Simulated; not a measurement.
# BC3: one candidate structure

Aim: relax BC3 from this start, TiAl3 (D0_22) type (I4/mmm, No. 139), and see where it ends.

Program: an electronic-structure code. Level of theory: DFT PBE, scalar-relativistic, plane waves, PAW. These are calculated values, not measurements.

1 further run of the same task is left out (set aside as unsound or not needed).

## Step 1: Starting point

It takes space group I4/mmm (No. 139, tetragonal). The conventional cell has a = 2.972 Å, b = 2.972 Å, c = 6.638 Å, α = 90.00°, β = 90.00°, γ = 90.00°. B (site symmetry 4/mmm) is surrounded by 12 C at 2.10 to 2.23 Å. Around C (site symmetry 4/mmm) lie 4 B at 2.10 Å and 8 C at 2.23 Å. Around C (site symmetry -4m2) lie 8 C at 2.10 to 2.23 Å and 4 B at 2.23 Å.

As a file:

```
CELL_PARAMETERS angstrom
-1.48579 1.48579 3.31892
1.48579 -1.48579 3.31892
1.48579 1.48579 -3.31892
ATOMIC_POSITIONS crystal
B 0.00000 0.00000 0.00000
C 0.50000 0.50000 0.00000
C 0.25000 0.75000 0.50000
C 0.75000 0.25000 0.50000
```

## Step 2: Quick check of gap, pressure and forces

File input.yaml:

```yaml
crystal:
  lattice:
    - [-1.4857937997, 1.4857937997, 3.3189160201]
    - [1.4857937997, -1.4857937997, 3.3189160201]
    - [1.4857937997, 1.4857937997, -3.3189160201]
  atoms:
    - { symbol: B, position: [0.0, 0.0, 0.0] }
    - { symbol: C, position: [0.5, 0.5, 0.0] }
    - { symbol: C, position: [0.25, 0.75, 0.5] }
    - { symbol: C, position: [0.75, 0.25, 0.5] }
basis:
  ecutwfc: 420
kpoints:
  mp_grid: { grid: [8, 8, 8] }
hamiltonian:
  xc: pbe
scf:
  occupations: { method: gaussian, width: 0.1 }
  lower_state_search: "off"
output:
  forces: true
  stress: true
  eigenvalues: true
```

On the command line:

```bash
dft run input.yaml --threads 1 --pin off --max-ram 2560MiB --backend cpu --events-out ev --progress --plain --runs-dir out
```

The program printed, cut to the lines that bear on the results:

```text
Warning: RAYON_NUM_THREADS=1 ignored (pool sized by the plan → 1); use --threads N
[...]
Pseudopotentials: kind: paw
Pseudopotential: B, paw, valence charge 3, recommended cutoff 420 eV (normal), B.paw
Pseudopotential: C, paw, valence charge 4, recommended cutoff 420 eV (normal), C.paw
Functional definition: PBE
[...]
Crystal: 4 atoms, lattice volume = 29.307 Å³
Basis set: ecut = 420 eV, 559 PW (Γ), exchange–correlation on 54×54×54 points (8 copies of the dense FFT grid, shifted against one another)
Bands: 12, of which v1, the nominal top of the filled ones, is band 8 counted from 1 (7 counted from 0)
Symmetry: 16 space group operations
Space group: I4/mmm (ITA 139), of the structure as read, at distance tolerance 3.1e-5 Å
[...]
SCF converged after 6 iterations
Free energy (F): -893.764462 eV
[...]
E sigma→0 (E₀):  -893.761727 eV
Entropy (-TS):   -0.005471 eV (-1.368 meV/atom)
Fermi energy:    10.601590 eV
[...]
--- Forces (eV/Å), atoms counted from 1 ---
  atom   1  B      0.00000000     0.00000000     0.00000000
  atom   2  C      0.00000000     0.00000000     0.00000000
  atom   3  C     -0.00000000     0.00000000     0.00000000
  atom   4  C      0.00000000    -0.00000000     0.00000000
[...]
--- Stress (GPa, compression-positive) ---
      -27.865082       0.000000       0.000000
        0.000000     -27.865082       0.000000
        0.000000       0.000000      13.169577
  P = ⅓ Tr σ = -14.1869 GPa (-141.869 kbar)
--- Band table (eV; the first three rows and the last of 59) ---
  k-point 0: bands = ["-7.7776", "2.9392", "3.4347", "6.8234", "6.9527", "6.9527", "7.8042", "7.8042", "10.6418", "11.1872", "11.7990", "14.9154"]
[...]
```

Run time: 1.3 s. Hardware: 1 thread of Arm Neoverse V2, shared host; peak memory 0.28 GiB.

The probe gives pressure -14.2 GPa, largest force 0.00 eV/Å, gap on this mesh none (metal). Stress or forces are large, so a loose relaxation on a coarse mesh comes first.

(Continued in part 2 of 4.)
